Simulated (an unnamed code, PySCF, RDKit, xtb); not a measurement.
# Isomers of C6H5N3, a sample narrowed down

Which of a sample of isomers of C6H5N3 is the most stable in the gas at 298.15 K, and what are its properties? The sample is small against all isomers, and the most stable one of this formula need not be in it.

The funnel: GFN2-xTB relaxations, single points with a density functional, relaxations at r2SCAN-D4/def2-SVP, harmonic vibrations (at GFN2-xTB), and a last energy at a higher level. All values are calculated.

**1. Candidates**

Isomers were taken from a list of plausible structures; this is a sample, not all of them. That gives 14 candidates.

| label | SMILES | spin |
| --- | --- | --- |
| c030 | C#Cc1nncc(C)n1 | singlet |
| c037 | N#C/C=C\n1ccnc1 | singlet |
| c119 | CC(C#N)(C#N)CC#N | singlet |
| c266 | C#C[C@H](C#N)/N=C/N=C | singlet |
| c373 | C#Cc1n[nH]cc1C=N | singlet |
| c430 | C=Cn1ccc(C#N)n1 | singlet |
| c604 | Cc1cc(C#N)cnn1 | singlet |
| c661 | c1ccc2n[nH]nc2c1 | singlet |
| c664 | N#Cc1ncccc1N | singlet |
| c694 | c1ccn2nncc2c1 | singlet |
| c702 | N#CCCC(C#N)C#N | singlet |
| c871 | Cc1nccnc1C#N | singlet |
| c911 | C[C@H](C#N)C(C#N)C#N | singlet |
| c938 | C#Cc1[nH]cnc1N=C | singlet |

Candidates are built by distance geometry, with a force field where one applies, in up to four conformers (letters a to d).

**2. Search with GFN2-xTB**

All 25 starts are relaxed the same way. One of them, c661a (taken from a list of plausible isomers, embedded by distance geometry and MMFF94), in full:

Input file start.xyz:

```xyz
14
c661a
C     -0.797840    -1.408930     1.164684
C     -0.591667    -0.045212     1.337614
C      0.001034     0.703470     0.268658
C      0.342299     0.003108    -0.866337
C      0.121704    -1.452436    -0.918179
C     -0.477646    -2.217069     0.129467
N      0.964163     0.407134    -2.046760
N      1.039216    -0.772273    -2.726246
N      0.566983    -1.900321    -2.150128
H     -1.274206    -1.928191     2.051685
H     -0.876989     0.476963     2.216583
H      0.188498     1.817113     0.366455
H      1.445886    -0.750446    -3.615346
H     -0.611408    -3.274553     0.068198
```

Launch:

```
$ xtb start.xyz --gfn 2 --opt
```

Output, cut to the lines that bear on the results:

```text
* xtb version 6.7.1
[...]
          :  # basis functions                  41          :
[...]
          :  # electrons                        44          :
[...]
          :  Hamiltonian                  GFN2-xTB          :
[...]
          :  net charge                          0          :
          :  unpaired electrons                  0          :
[...]
   *** convergence criteria satisfied after 12 iterations ***
[...]
   *** GEOMETRY OPTIMIZATION CONVERGED AFTER 8 ITERATIONS ***
[...]
   *** convergence criteria satisfied after 3 iterations ***
[...]
         ::                     SUMMARY                     ::
         :::::::::::::::::::::::::::::::::::::::::::::::::::::
         :: total energy             -24.129211142152 Eh    ::
         :: gradient norm              0.000598965818 Eh/a0 ::
         :: HOMO-LUMO gap              3.162996962757 eV    ::
         ::.................................................::
         :: SCC energy               -24.498233698703 Eh    ::
         :: -> isotropic ES            0.014547281960 Eh    ::
         :: -> anisotropic ES          0.004890460743 Eh    ::
         :: -> anisotropic XC          0.022404447235 Eh    ::
         :: -> dispersion             -0.012163236969 Eh    ::
         :: repulsion energy           0.369022556551 Eh    ::
         :: add. restraining           0.000000000000 Eh    ::
         :: total charge               0.000000000000 e     ::
         :::::::::::::::::::::::::::::::::::::::::::::::::::::
[...]
        22        2.0000           -0.3938875             -10.7182 (HOMO)
        23                         -0.2776495              -7.5552 (LUMO)
[...]
          | TOTAL ENERGY              -24.129211142152 Eh   |
          | GRADIENT NORM               0.000598965818 Eh/α |
          | HOMO-LUMO GAP               3.162996962757 eV   |
           -------------------------------------------------
[...]
```

**3. The minima found**

25 of the 25 relaxations converged; 1 ended on a minimum already found. 24 distinct structures remain, the lowest 22 here:

| label | start | SMILES after | spin | energy (kcal/mol) |
| --- | --- | --- | --- | --- |
| c694a | drawn | c1ccn2nncc2c1 | singlet | 0.0 |
| c661a | drawn | c1ccc2n[nH]nc2c1 | singlet | 1.5 |
| c664a | drawn | N#Cc1ncccc1N | singlet | 14.5 |
| c871a | drawn | Cc1nccnc1C#N | singlet | 17.1 |
| c037a | drawn | N#C/C=C\n1ccnc1 | singlet | 17.6 |
| c037b | drawn | N#C/C=C\n1ccnc1 | singlet | 18.2 |
| c430a | drawn | C=Cn1ccc(C#N)n1 | singlet | 29.2 |
| c430b | drawn | C=Cn1ccc(C#N)n1 | singlet | 29.4 |
| c604a | drawn | Cc1cc(C#N)cnn1 | singlet | 31.1 |
| c938a | drawn | C#Cc1[nH]cnc1N=C | singlet | 38.2 |
| c030a | drawn | C#Cc1nncc(C)n1 | singlet | 51.2 |
| c373a | drawn | C#Cc1n[nH]cc1C=N | singlet | 55.1 |
| c373b | drawn | C#Cc1n[nH]cc1C=N | singlet | 56.9 |
| c702a | drawn | N#CCCC(C#N)C#N | singlet | 59.0 |
| c702b | drawn | N#CCCC(C#N)C#N | singlet | 59.6 |
| c119a | drawn | CC(C#N)(C#N)CC#N | singlet | 60.0 |
| c702c | drawn | N#CCCC(C#N)C#N | singlet | 60.1 |
| c911a | drawn | C[C@H](C#N)C(C#N)C#N | singlet | 60.6 |
| c911c | drawn | C[C@H](C#N)C(C#N)C#N | singlet | 60.7 |
| c119b | drawn | CC(C#N)(C#N)CC#N | singlet | 60.8 |
| c911b | drawn | C[C@H](C#N)C(C#N)C#N | singlet | 61.3 |
| c266d | drawn | C#C[C@H](C#N)/N=C/N=C | singlet | 90.2 |

**4. Single points on the low minima**

A choice of the minima (the low ones first, few conformers of a pattern, up to a cap) and the lowest that fell apart get a single point at r2SCAN-D4/def2-SVP on the tight-binding geometry, and one at HF/STO-3G for comparison. The lowest singlets are also tried as triplets at the same geometry (label ending in t). The first, c694a:

Input file input.yaml:

```yaml
crystal:
  periodic: [false, false, false]
  atoms:
    - {symbol: C, position_ang: [-0.501906, -1.397866, 1.268299]}
    - {symbol: C, position_ang: [-0.524993, 0.016539, 1.296037]}
    - {symbol: C, position_ang: [-0.188616, 0.734390, 0.192337]}
    - {symbol: C, position_ang: [0.615980, -1.537225, -2.318479]}
    - {symbol: C, position_ang: [0.204872, -1.310210, -1.004616]}
    - {symbol: C, position_ang: [-0.140721, -2.059358, 0.131091]}
    - {symbol: N, position_ang: [0.168252, 0.073530, -0.932976]}
    - {symbol: "N", position_ang: [0.524337, 0.602239, -2.096436]}
    - {symbol: N, position_ang: [0.787978, -0.358711, -2.913814]}
    - {symbol: H, position_ang: [-0.774086, -1.945022, 2.156921]}
    - {symbol: H, position_ang: [-0.813690, 0.528799, 2.199433]}
    - {symbol: H, position_ang: [-0.182756, 1.810665, 0.135491]}
    - {symbol: H, position_ang: [0.785191, -2.460537, -2.830925]}
    - {symbol: H, position_ang: [-0.112659, -3.135610, 0.075238]}
basis:
  gaussian:
    orbitals: def2-SVP
hamiltonian:
  xc: r2scan
  dispersion: d4
scf:
  lower_state_search: "off"
```

Launch:

```
$ dft run input.yaml --threads 4 --pin off --max-ram 7830MiB --events-out events.jsonl --progress --plain --runs-dir runs
```

Output, cut to the lines that bear on the results:

```text
Warning: RAYON_NUM_THREADS=4 ignored (pool sized by the plan → 4); use --threads N
Functional definition: r2SCAN
  name "r2SCAN"
[...]
1754 factors; their error is unknown
[...]
mean field -10757.87906835 eV, -395.3447638095 hartree, gradient 1.6e-6 eV, S^2 0.000000; 0 other end points of the search recorded, 0 dependent functions left out
reference -10757.87907783 eV, -395.3447641578 hartree; 31, 31 occupied and 120, 120 virtual orbitals, 1754 factors
Total energy: -10757.99242797 eV, -395.3489296989 hartree
Checks for a lower state left out: stability, starts, cluster_reference, orbital_swaps, neighbouring_geometries, increment
```

It took 2.1 s on 4 threads of Intel Xeon Platinum 8259CL at 2.50GHz (Skylake/Cascade Lake), shared host; peak memory 0.21 GiB.

Relative energies in kcal/mol, each column from its lowest structure that stays in one piece:

| label | SMILES | spin | GFN2-xTB | HF/STO-3G | r2SCAN-D4/def2-SVP |
| --- | --- | --- | --- | --- | --- |
| c664a | N#Cc1ncccc1N | singlet | 14.5 | 5.4 | 0.0 |
| c661a | c1ccc2n[nH]nc2c1 | singlet | 1.5 | 10.5 | 4.3 |
| c871a | Cc1nccnc1C#N | singlet | 17.1 | 0.0 | 10.2 |
| c694a | c1ccn2nncc2c1 | singlet | 0.0 | 12.1 | 15.2 |
| c037a | N#C/C=C\n1ccnc1 | singlet | 17.6 | 23.9 | 21.8 |
| c037b | N#C/C=C\n1ccnc1 | singlet | 18.2 | 24.3 | 23.1 |
| c430a | C=Cn1ccc(C#N)n1 | singlet | 29.2 | 28.9 | 32.0 |
| c430b | C=Cn1ccc(C#N)n1 | singlet | 29.4 | 29.3 | 32.4 |
| c664at | N#Cc1ncccc1N | triplet | – | – | 72.5 |
| c661at | c1ccc2n[nH]nc2c1 | triplet | – | – | 73.6 |
| c871at | Cc1nccnc1C#N | triplet | – | – | 78.6 |

**5. Refinement at r2SCAN-D4/def2-SVP**

4 candidates are relaxed at r2SCAN-D4/def2-SVP (chosen among the lowest in one piece). The first, c664a:

Input file input.yaml:

```yaml
crystal:
  periodic: [false, false, false]
  atoms:
    - {symbol: C, position_ang: [-1.697686, -1.975082, 0.774688]}
    - {symbol: C, position_ang: [-0.634719, -1.108677, 0.422419]}
    - {symbol: C, position_ang: [0.855002, 0.489998, 1.057176]}
    - {symbol: C, position_ang: [1.381286, 0.583765, -0.230155]}
    - {symbol: C, position_ang: [0.858978, -0.217805, -1.222378]}
    - {symbol: C, position_ang: [-0.180670, -1.105430, -0.918322]}
    - {symbol: N, position_ang: [-2.571252, -2.690418, 0.980665]}
    - {symbol: "N", position_ang: [-0.122919, -0.329867, 1.369482]}
    - {symbol: N, position_ang: [-0.694356, -1.952760, -1.847927]}
    - {symbol: H, position_ang: [1.231944, 1.099440, 1.865976]}
    - {symbol: H, position_ang: [2.181623, 1.274673, -0.445438]}
    - {symbol: H, position_ang: [1.238060, -0.175274, -2.234217]}
    - {symbol: H, position_ang: [-0.467702, -1.811656, -2.816950]}
    - {symbol: H, position_ang: [-1.526679, -2.473076, -1.629524]}
basis:
  gaussian:
    orbitals: def2-SVP
hamiltonian:
  xc: {name: r2SCAN}
  dispersion: d4
scf:
  lower_state_search: "off"
relax:
  f_tol: 0.006
```

Launch:

```
$ dft run input.yaml --threads 4 --pin off --max-ram 7830MiB --events-out events.jsonl --progress --plain --runs-dir runs
```

Output, cut to the lines that bear on the results:

```text
Warning: RAYON_NUM_THREADS=4 ignored (pool sized by the plan → 4); use --threads N
[...]
Functional definition: r2SCAN
  name "r2SCAN"
[...]
1754 factors; their error is unknown
[...]
mean field -10758.54011743 eV, -395.3690569153 hartree, gradient 9.2e-6 eV, S^2 0.000000; 0 other end points of the search recorded, 0 dependent functions left out
[...]
reference -10758.54012686 eV, -395.3690572615 hartree; 31, 31 occupied and 120, 120 virtual orbitals, 1754 factors
[...]
Atom 10 at     2.202853     1.286800    -0.447429 Å, force     0.000169    -0.000608    -0.000584 eV/Å
Atom 11 at     1.259673    -0.170327    -2.249023 Å, force    -0.000061    -0.000149     0.000264 eV/Å
Atom 12 at    -0.484536    -1.840080    -2.824797 Å, force    -0.001295    -0.000568     0.000879 eV/Å
Atom 13 at    -1.544244    -2.490497    -1.617294 Å, force    -0.000781    -0.001302    -0.000917 eV/Å
Dipole moment:     0.599703     0.333852    -1.008162 e Å
Checks for a lower state left out: stability, starts, cluster_reference, orbital_swaps, neighbouring_geometries, increment
```

It took 17 s on 4 threads of Intel Xeon Platinum 8259CL at 2.50GHz (Skylake/Cascade Lake), shared host; peak memory 0.23 GiB.

Energy change by step (eV): 0.0000, -0.0644, -0.0688, -0.0692, -0.0695, -0.0697, -0.0698, -0.0698.

After the run. Bond lengths: C1–C2 1.435 Å, C3–C4 1.405 Å, C4–C5 1.388 Å, C2–C6 1.428 Å, C5–C6 1.412 Å, C1–N7 1.167 Å, C2–N8 1.338 Å, C3–N8 1.328 Å, C6–N9 1.359 Å, C3–H10 1.096 Å, C4–H11 1.094 Å, C5–H12 1.095 Å, N9–H13 1.010 Å, N9–H14 1.013 Å. Some angles: C1–C2–C6 117.3°, C1–C2–N8 118.5°, C6–C2–N8 124.3°, C2–C1–N7 174.6°, C3–C4–C5 119.6°, C4–C3–N8 122.4°, C4–C5–C6 119.4°, C2–C6–C5 115.9°, C2–C6–N9 121.6°, C5–C6–N9 122.5°.

**6. The relaxed candidates**

| label | spin | r2SCAN-D4/def2-SVP (kcal/mol) | r2SCAN-D4/def2-SVP, relaxed (kcal/mol) | time |
| --- | --- | --- | --- | --- |
| c664a | singlet | 0.0 | 0.0 | 17 s |
| c661a | singlet | 4.3 | 4.4 | 12 s |
| c871a | singlet | 10.2 | 10.1 | 13 s |
| c694a | singlet | 15.2 | 14.7 | 14 s |

c664a: Bond lengths: C1–C2 1.435 Å, C3–C4 1.405 Å, C4–C5 1.388 Å, C2–C6 1.428 Å, C5–C6 1.412 Å, C1–N7 1.167 Å, C2–N8 1.338 Å, C3–N8 1.328 Å, C6–N9 1.359 Å, C3–H10 1.096 Å, C4–H11 1.094 Å, C5–H12 1.095 Å, N9–H13 1.010 Å, N9–H14 1.013 Å. Some angles: C1–C2–C6 117.3°, C1–C2–N8 118.5°, C6–C2–N8 124.3°, C2–C1–N7 174.6°, C3–C4–C5 119.6°, C4–C3–N8 122.4°, C4–C5–C6 119.4°, C2–C6–C5 115.9°, C2–C6–N9 121.6°, C5–C6–N9 122.5°.

c661a: Bond lengths: C1–C2 1.427 Å, C2–C3 1.382 Å, C3–C4 1.413 Å, C4–C5 1.433 Å, C1–C6 1.382 Å, C5–C6 1.413 Å, C4–N7 1.353 Å, N7–N8 1.320 Å, C5–N9 1.353 Å, N8–N9 1.320 Å, C1–H10 1.094 Å, C2–H11 1.094 Å, C3–H12 1.092 Å, N8–H13 1.017 Å, C6–H14 1.092 Å. Some angles: C1–C2–C3 122.1°, C2–C1–C6 122.1°, C2–C3–C4 116.8°, C3–C4–C5 121.1°, C3–C4–N7 130.7°, C5–C4–N7 108.2°, C4–C5–C6 121.1°, C4–C5–N9 108.2°, C6–C5–N9 130.7°, C1–C6–C5 116.8°.

c871a: Bond lengths: C1–C2 1.496 Å, C3–C4 1.400 Å, C2–C5 1.421 Å, C5–C6 1.439 Å, C2–N7 1.337 Å, C3–N7 1.334 Å, C4–N8 1.331 Å, C5–N8 1.339 Å, C6–N9 1.165 Å, C1–H10 1.102 Å, C1–H11 1.097 Å, C1–H12 1.102 Å, C3–H13 1.097 Å, C4–H14 1.096 Å. Some angles: C1–C2–C5 121.9°, C1–C2–N7 118.8°, C5–C2–N7 119.3°, C3–C4–N8 121.5°, C4–C3–N7 122.1°, C2–C5–C6 119.3°, C2–C5–N8 123.0°, C6–C5–N8 117.7°, C5–C6–N9 177.1°, C2–N7–C3 117.8°. A long bond or contact: C3–C5 2.655 Å.

c694a: Bond lengths: C1–C2 1.426 Å, C2–C3 1.370 Å, C4–C5 1.399 Å, C1–C6 1.378 Å, C5–C6 1.415 Å, C3–N7 1.367 Å, C5–N7 1.392 Å, N7–N8 1.355 Å, C4–N9 1.348 Å, N8–N9 1.306 Å, C1–H10 1.093 Å, C2–H11 1.092 Å, C3–H12 1.091 Å, C4–H13 1.088 Å, C6–H14 1.092 Å. Some angles: C1–C2–C3 120.4°, C2–C1–C6 120.5°, C2–C3–N7 118.4°, C4–C5–C6 139.3°, C4–C5–N7 102.5°, C6–C5–N7 118.3°, C5–C4–N9 108.7°, C1–C6–C5 119.0°, C3–N7–C5 123.5°, C3–N7–N8 125.3°.

**7. Are they minima? Harmonic frequencies**

The lowest few in one piece go on as finalists (c694a drops out). In this search the thermal terms come from GFN2-xTB at its own nearest minimum. The first, c664a:

Input file start.xyz:

```xyz
14
c664a
C     -1.711037    -1.986934     0.770957
C     -0.635206    -1.099436     0.431546
C      0.864539     0.507003     1.074651
C      1.388978     0.590617    -0.226447
C      0.867120    -0.215279    -1.228258
C     -0.183129    -1.107689    -0.923108
N     -2.587820    -2.737489     0.940662
N     -0.125448    -0.318798     1.391486
N     -0.723124    -1.943516    -1.848618
H      1.262290     1.133456     1.881168
H      2.202853     1.286800    -0.447429
H      1.259673    -0.170327    -2.249023
H     -0.484536    -1.840080    -2.824797
H     -1.544244    -2.490497    -1.617294
```

Launch:

```
$ xtb start.xyz --gfn 2 --ohess tight
```

Output, cut to the lines that bear on the results:

```text
[...]
         ::                     SUMMARY                     ::
         :::::::::::::::::::::::::::::::::::::::::::::::::::::
         :: total energy             -24.108623530169 Eh    ::
         :: gradient norm              0.000267585914 Eh/a0 ::
         :: HOMO-LUMO gap              2.735657920771 eV    ::
         ::.................................................::
         :: SCC energy               -24.540467327268 Eh    ::
         :: -> isotropic ES            0.022246697733 Eh    ::
         :: -> anisotropic ES          0.004552338503 Eh    ::
         :: -> anisotropic XC          0.031036201138 Eh    ::
         :: -> dispersion             -0.011718913867 Eh    ::
         :: repulsion energy           0.431843797099 Eh    ::
         :: add. restraining           0.000000000000 Eh    ::
         :: total charge              -0.000000000000 e     ::
         :::::::::::::::::::::::::::::::::::::::::::::::::::::
[...]
          | TOTAL ENERGY              -24.108623530168 Eh   |
          | TOTAL ENTHALPY            -24.000080563715 Eh   |
          | TOTAL FREE ENERGY         -24.041118310961 Eh   |
          | GRADIENT NORM               0.000267764033 Eh/α |
[...]
```

**8. Thermal terms of the finalists**

As xtb prints them, at 298.15 K, with its own treatment of low modes:

```csv
label,SMILES,spin,lowest mode (cm⁻¹),zero-point (kcal/mol),G − E (kcal/mol)
c664a,N#Cc1ncccc1N,singlet,104,62.6,42.4
c661a,c1ccc2n[nH]nc2c1,singlet,203,64.9,46.3
c871a,Cc1nccnc1C#N,singlet,65,62.2,41.4
```

**9. Energies at the top level**

Single points at CCSD(T)/def2-SVP + MP2/def2-TZVPP - MP2/def2-SVP on the refined geometries decide the order.

c664a, CCSD(T)/def2-SVP:

Input file input.yaml:

```yaml
crystal:
  periodic: [false, false, false]
  atoms:
    - {symbol: C, position_ang: [-1.711037, -1.986934, 0.770957]}
    - {symbol: C, position_ang: [-0.635206, -1.099436, 0.431546]}
    - {symbol: C, position_ang: [0.864539, 0.507003, 1.074651]}
    - {symbol: C, position_ang: [1.388978, 0.590617, -0.226447]}
    - {symbol: C, position_ang: [0.867120, -0.215279, -1.228258]}
    - {symbol: C, position_ang: [-0.183129, -1.107689, -0.923108]}
    - {symbol: N, position_ang: [-2.587820, -2.737489, 0.940662]}
    - {symbol: "N", position_ang: [-0.125448, -0.318798, 1.391486]}
    - {symbol: N, position_ang: [-0.723124, -1.943516, -1.848618]}
    - {symbol: H, position_ang: [1.262290, 1.133456, 1.881168]}
    - {symbol: H, position_ang: [2.202853, 1.286800, -0.447429]}
    - {symbol: H, position_ang: [1.259673, -0.170327, -2.249023]}
    - {symbol: H, position_ang: [-0.484536, -1.840080, -2.824797]}
    - {symbol: H, position_ang: [-1.544244, -2.490497, -1.617294]}
basis:
  gaussian:
    orbitals: def2-SVP
correlation:
  method: ccsd_t
  frozen_orbitals: {C: 1, H: 0, "N": 1}
```

Launch:

```
$ dft run input.yaml --threads 4 --pin off --max-ram 7830MiB --events-out events.jsonl --progress --plain --runs-dir runs
```

Output, cut to the lines that bear on the results:

```text
Warning: RAYON_NUM_THREADS=4 ignored (pool sized by the plan → 4); use --threads N
Functional definition: HF
  name "HF"
[...]
1564 factors; integrals over basis functions are off by at most 1.3e-3 eV
[...]
mean field -10698.27111049 eV, -393.1542117619 hartree, gradient 2.7e-6 eV, S^2 0.000000; 0 other end points of the search recorded, 0 dependent functions left out; unrestricted orbitals would lower it
9 core orbitals not correlated: weight in the atoms' cores, before any rotation towards them, 1.000 or more for the frozen orbitals, at most 0.000 for the correlated occupied ones
reference -10698.27111049 eV, -393.1542117619 hartree; 22, 22 occupied and 120, 120 virtual orbitals, 1564 factors
second order -34.04183227 eV of doubles, -0.00000000 eV of singles
cycle   1  -33.58480394 eV  change    4.6e-1 eV  update   1.6e-1
[...]
cycle  10  -34.87502132 eV  change    4.0e-5 eV  update   3.3e-5
perturbative correction -1.57238915 eV, -0.0577842356 hartree
Total energy: -10734.71852097 eV, -394.4936293919 hartree
```

It took 32 s on 4 threads of Intel Xeon Platinum 8259CL at 2.50GHz (Skylake/Cascade Lake), shared host; peak memory 1.5 GiB.

**10. c664a at MP2/def2-TZVPP**

input.yaml, as its differences from that of step 9:

```diff
@@ -9,4 +9,4 @@
     - {symbol: C, position_ang: [-0.183129, -1.107689, -0.923108]}
-    - {symbol: N, position_ang: [-2.587820, -2.737489, 0.940662]}
-    - {symbol: "N", position_ang: [-0.125448, -0.318798, 1.391486]}
+    - {symbol: "N", position_ang: [-2.587820, -2.737489, 0.940662]}
+    - {symbol: N, position_ang: [-0.125448, -0.318798, 1.391486]}
     - {symbol: N, position_ang: [-0.723124, -1.943516, -1.848618]}
@@ -18,6 +18,3 @@
 basis:
-  gaussian:
-    orbitals: def2-SVP
-correlation:
-  method: ccsd_t
-  frozen_orbitals: {C: 1, H: 0, "N": 1}
+  gaussian: {orbitals: def2-TZVPP}
+correlation: {method: mp2, frozen_orbitals: {C: 1, H: 0, "N": 1}}
```

Launch:

```
$ dft run input.yaml --threads 4 --pin off --max-ram 7830MiB --events-out events.jsonl --progress --plain --runs-dir runs
```

Output, cut to the lines that bear on the results:

```text
Warning: RAYON_NUM_THREADS=4 ignored (pool sized by the plan → 4); use --threads N
Functional definition: HF
  name "HF"
[...]
2153 factors; integrals over basis functions are off by at most 1.1e-3 eV
[...]
mean field -10710.31645367 eV, -393.5968699590 hartree, gradient 9.7e-6 eV, S^2 0.000000; 0 other end points of the search recorded, 0 dependent functions left out; unrestricted orbitals would lower it
9 core orbitals not correlated: weight in the atoms' cores, before any rotation towards them, 1.000 or more for the frozen orbitals, at most 0.000 for the correlated occupied ones
reference -10710.31645367 eV, -393.5968699590 hartree; 22, 22 occupied and 318, 318 virtual orbitals, 2153 factors
second order -41.42229438 eV of doubles, -0.00000000 eV of singles
Total energy: -10751.73874804 eV, -395.1191112003 hartree
```

It took 14 s on 4 threads of Intel Xeon Platinum 8259CL at 2.50GHz (Skylake/Cascade Lake), shared host; peak memory 1.3 GiB.

(Part 1 of 2 ends here.)
